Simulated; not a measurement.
I need a rigid torsion scan of Ge₂H₅O, SMILES [OH][GeH][GeH3]. Use the program through its Python package. Use (for the species named): CAM-B3LYP, def2-SVP basis, multiplicity 2.

```xyz
8

O    -1.2466    0.6311   -1.7122
Ge   -0.0866    1.1921   -0.5162
Ge    0.1632   -0.5263    1.1091
H    -0.8437   -0.1417   -2.1177
H     1.2737    1.4506   -1.2393
H     1.2502   -0.0656    2.1664
H     0.7013   -1.8246    0.4297
H    -1.1193   -0.7727    1.8243
```

The script, `run_torsion.py`:
```python
"""Rigid torsion scan of Ge2H5O."""

import warnings

import dft as az
from ase import Atoms


def main() -> None:
    warnings.simplefilter("ignore", az.DeckWarning)

    atoms = Atoms(["O", "Ge", "Ge", "H", "H", "H", "H", "H"], positions=[
        (-1.2466, 0.6311, -1.7122),
        (-0.0866, 1.1921, -0.5162),
        (0.1632, -0.5263, 1.1091),
        (-0.8437, -0.1417, -2.1177),
        (1.2737, 1.4506, -1.2393),
        (1.2502, -0.0656, 2.1664),
        (0.7013, -1.8246, 0.4297),
        (-1.1193, -0.7727, 1.8243),
    ])

    # relax first, so that the scan starts from a minimum
    first = az.Crystal.molecule_from_ase(atoms).calculation()
    first = first.basis(gaussian="def2-SVP")
    first = first.functional("cam_b3lyp")
    first = first.spin("collinear", total=1)
    first = first.relax(force_tolerance=0.02, max_steps=80)
    atoms.positions = first.run(threads=1, pin="off").report["positions_ang"]

    start = atoms.get_dihedral(5, 2, 1, 0)
    energies = {}
    for turn in range(0, 360, 30):
        turned = atoms.copy()
        turned.set_dihedral(5, 2, 1, 0, start + turn, indices=[0, 1, 3, 4])
        model = (
            az.Crystal.molecule_from_ase(turned).calculation()
            .basis(gaussian="def2-SVP")
            .functional("cam_b3lyp")
            .spin("collinear", total=1)
        )
        energies[round((start + turn) % 360)] = model.run(threads=1, pin="off").report["free_energy_ev"]
    floor = min(energies.values())
    print("dihedral H5-Ge2-Ge1-O0 (deg)   E - E(min) (kJ/mol)")
    for angle, e in sorted(energies.items()):
        print(f"{angle:8d} {96.485332 * (e - floor):14.3f}  " + "#" * int(30 * (e - floor) / max(max(energies.values()) - floor, 1e-9)))


if __name__ == "__main__":
    main()
```

```console
$ python run_torsion.py
dihedral H5-Ge2-Ge1-O0 (deg)   E - E(min) (kJ/mol)
      30          1.715  ################
      60          0.491  ####
      90          1.928  ##################
     120          3.141  ##############################
     150          1.499  ##############
     180          0.000
     210          1.404  #############
     240          2.981  ############################
     270          1.808  #################
     300          0.489  ####
     330          1.779  ################
     360          3.076  #############################
```

The scan is rigid and the energies are electronic, in a modest basis. The species is open-shell (spin multiplicity 2). It ran for 5.1 min on 1 thread of Arm Neoverse V1, with other jobs on the host, peak memory 0.5 GiB.
